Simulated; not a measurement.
# F on GdZn (100)

Aim: for GdZn, cut and relax a (100) slab, then find where and how strongly F adsorbs.

Computed with an electronic-structure code (DFT PBE+U, scalar-relativistic, plane waves, PAW, unless a step's input says otherwise).

## 1. Starting point

It takes space group Pm-3m (No. 221, cubic). The conventional cell has a = 3.612 Å, b = 3.612 Å, c = 3.612 Å, α = 90.00°, β = 90.00°, γ = 90.00°. Gd (site symmetry m-3m) is surrounded by 8 Zn at 3.13 Å. Zn (site symmetry m-3m) has 8 Gd at 3.13 Å as nearest neighbours.

As a file:

```
CELL_PARAMETERS angstrom
3.61150 0.00000 0.00000
0.00000 3.61150 0.00000
0.00000 0.00000 3.61150
ATOMIC_POSITIONS crystal
Gd 0.00000 0.00000 0.00000
Zn 0.50000 0.50000 0.50000
```

It is the result of an earlier relaxation at this level (volume 23.55 Å³/atom; gap on the mesh: none (metal), site moments up to 7.3 μB).

## 2. Seeding the f shells in the cell of the plane

File input.yaml:

```yaml
crystal:
  lattice:
    - [3.6115010093, 0.0, 0.0]
    - [0.0, 3.6115010093, 0.0]
    - [0.0, 0.0, 3.6115010093]
  atoms:
    - { symbol: Gd, position: [0.0, 0.0, 0.0], spin: 8.02 }
    - { symbol: Zn, position: [0.5, 0.5, 0.5] }
basis:
  ecutwfc: 420
kpoints:
  mp_grid: { grid: [4, 4, 4] }
hamiltonian:
  xc: pbe
  hubbard: { sites: [{ species: Gd, l: f, u_eff: 6.0 }] }
scf:
  occupations: { method: gaussian, width: 0.1 }
output:
  forces: true
  stress: true
  eigenvalues: true
  hubbard: { sites: [{ species: Gd, l: f }] }
  populations: true
magnetization:
  spin_polarized: true
```

The run is started by

```sh
> dft run input.yaml --threads 4 --pin off --max-ram 10240MiB --backend cpu --events-out ev --progress --plain --runs-dir out
```

Output (excerpt; [...] marks lines left out):

```text
[...]
SCF converged after 10 iterations
Magnetization: 7.7392 μB (18.8696 up, 11.1304 down)
Absolute magnetization: 7.7416 μB (∫|ρ↑−ρ↓|, with the PAW one-centre terms)
Spin contamination: 0.0128 ħ² per cell (⟨S²⟩ above its minimum at these occupations)
Per-site moments (μB) at R_I (Å): [(7.281249725927869, 1.2901562931868629), (0.06741312338051071, 1.2901562931868629)]
Free energy (F): -12651.801734 eV
[...]
E sigma→0 (E₀):  -12651.800896 eV
Entropy (-TS):   -0.001676 eV (-0.838 meV/atom)
Fermi energy:    12.093245 eV
[...]
--- Forces (eV/Å), atoms counted from 1 ---
  atom   1  Gd    -0.00000000     0.00000000    -0.00000000
[...]
Occupation matrices written to <dir>
--- Löwdin populations: 2 sites ---
  site symbol       q [e]    m [muB]
     0     Gd     18.6126     7.6445
     1     Zn     11.0397    -0.0304
  spilling = 0.011591 (of n_electrons = 30.000000)
--- Occupation matrices: 1 shell (run DFT+U table (all-electron-ortho-atomic); ε = 1.43e-4) ---
  Gd0 f_4F: site group Oh (m-3m)
  Gd0 f_4F up     Tr n = 6.9970  λ = 0.999 0.999 0.999 0.999 1.000 1.000 1.000  [4× z3 0.25 (T1u 0.75) T1u(0.75) | 3× z(x2-y2) 0.33 (T2u 1.00) T2u(1.00)]
  Gd0 f_4F dn     Tr n = 0.0121  λ = 0.001 0.001 0.001 0.002 0.002 0.002 0.002  [3× z3 0.33 (T1u 1.00) T1u(1.00) | xyz 1.00 (A2u 1.00) A2u(1.00) | 3× z(x2-y2) 0.33 (T2u 1.00) T2u(1.00)]
  Tr n, λ and their labels are of the run-group-symmetrised matrices; stabiliser: 48 of 96 elements of G0×{1,Θ} (closed), max defect 4.0e-15 at τ = 3.0e-5
```

It took 1.2 s on 4 threads of Intel Xeon Platinum 8488C (Sapphire Rapids), shared host; peak memory 0.46 GiB.

Its energy isn't used. 

## 3. Bulk reference on the slab's mesh

Changes to input.yaml since step 2:

```diff
@@ -11,3 +11,3 @@
 kpoints:
-  mp_grid: { grid: [4, 4, 4] }
+  mp_grid: { grid: [7, 7, 7] }
 hamiltonian:
@@ -17,2 +17,3 @@
   occupations: { method: gaussian, width: 0.1 }
+  lower_state_search: "off"
 output:
@@ -25 +26,7 @@
   spin_polarized: true
+checkpoint:
+  read: start.run
+  write: ck
+  compress: false
+  write_wavefunctions: false
+  write_every: 100000
```

The run is started by

```sh
> dft run input.yaml --threads 4 --pin off --max-ram 10240MiB --backend cpu --events-out ev --progress --plain --runs-dir out
```

Output (excerpt; [...] marks lines left out):

```text
[...]
SCF converged after 6 iterations
Magnetization: 7.6490 μB (18.8245 up, 11.1755 down)
Absolute magnetization: 7.6599 μB (∫|ρ↑−ρ↓|, with the PAW one-centre terms)
Spin contamination: 0.0136 ħ² per cell (⟨S²⟩ above its minimum at these occupations)
Per-site moments (μB) at R_I (Å): [(7.279811637318834, 1.2901562931868629), (0.0339145809159823, 1.2901562931868629)]
Free energy (F): -12651.842759 eV
[...]
  Gd0 f_4F: site group Oh (m-3m)
  Gd0 f_4F up     Tr n = 6.9970  λ = 0.999 0.999 0.999 0.999 1.000 1.000 1.000  [4× z3 0.25 (T1u 0.75) T1u(0.75) | 3× z(x2-y2) 0.33 (T2u 1.00) T2u(1.00)]
  Gd0 f_4F dn     Tr n = 0.0124  λ = 0.001 0.001 0.001 0.001 0.003 0.003 0.003  [3× z3 0.33 (T1u 1.00) T1u(1.00) | xyz 1.00 (A2u 1.00) A2u(1.00) | 3× z(x2-y2) 0.33 (T2u 1.00) T2u(1.00)]
  Tr n, λ and their labels are of the run-group-symmetrised matrices; stabiliser: 48 of 96 elements of G0×{1,Θ} (closed), max defect 4.1e-15 at τ = 3.1e-5
```

Wall time 1.1 s (4 threads of Intel Xeon Platinum 8488C (Sapphire Rapids), shared host); peak memory 0.45 GiB.

start.run is the saved state of the run that this one goes on from.

Bulk reference and slab share their plane, in-plane mesh and smearing. Its energy with the smearing taken to zero: -6325.9202 eV/atom.

## 4. The slab

Planes are indexed in the bulk's conventional cell (Pm-3m (No. 221)), a = 3.612 Å, b = 3.612 Å, c = 3.612 Å, α = 90.00°, β = 90.00°, γ = 90.00°.

A (100) slab, 5.4 Å thick as cut, with 17 Å of vacuum; its outer planes are Gd (top) and Zn (bottom).

The slab as cut. Its planes from the bottom up:

| plane | atoms per cell | height over the lowest (Å) |
| --- | --- | --- |
| 1 | Zn | 0.00 |
| 2 | Gd | 1.81 |
| 3 | Zn | 3.61 |
| 4 | Gd | 5.42 |

(Continued in part 2 of 4.)
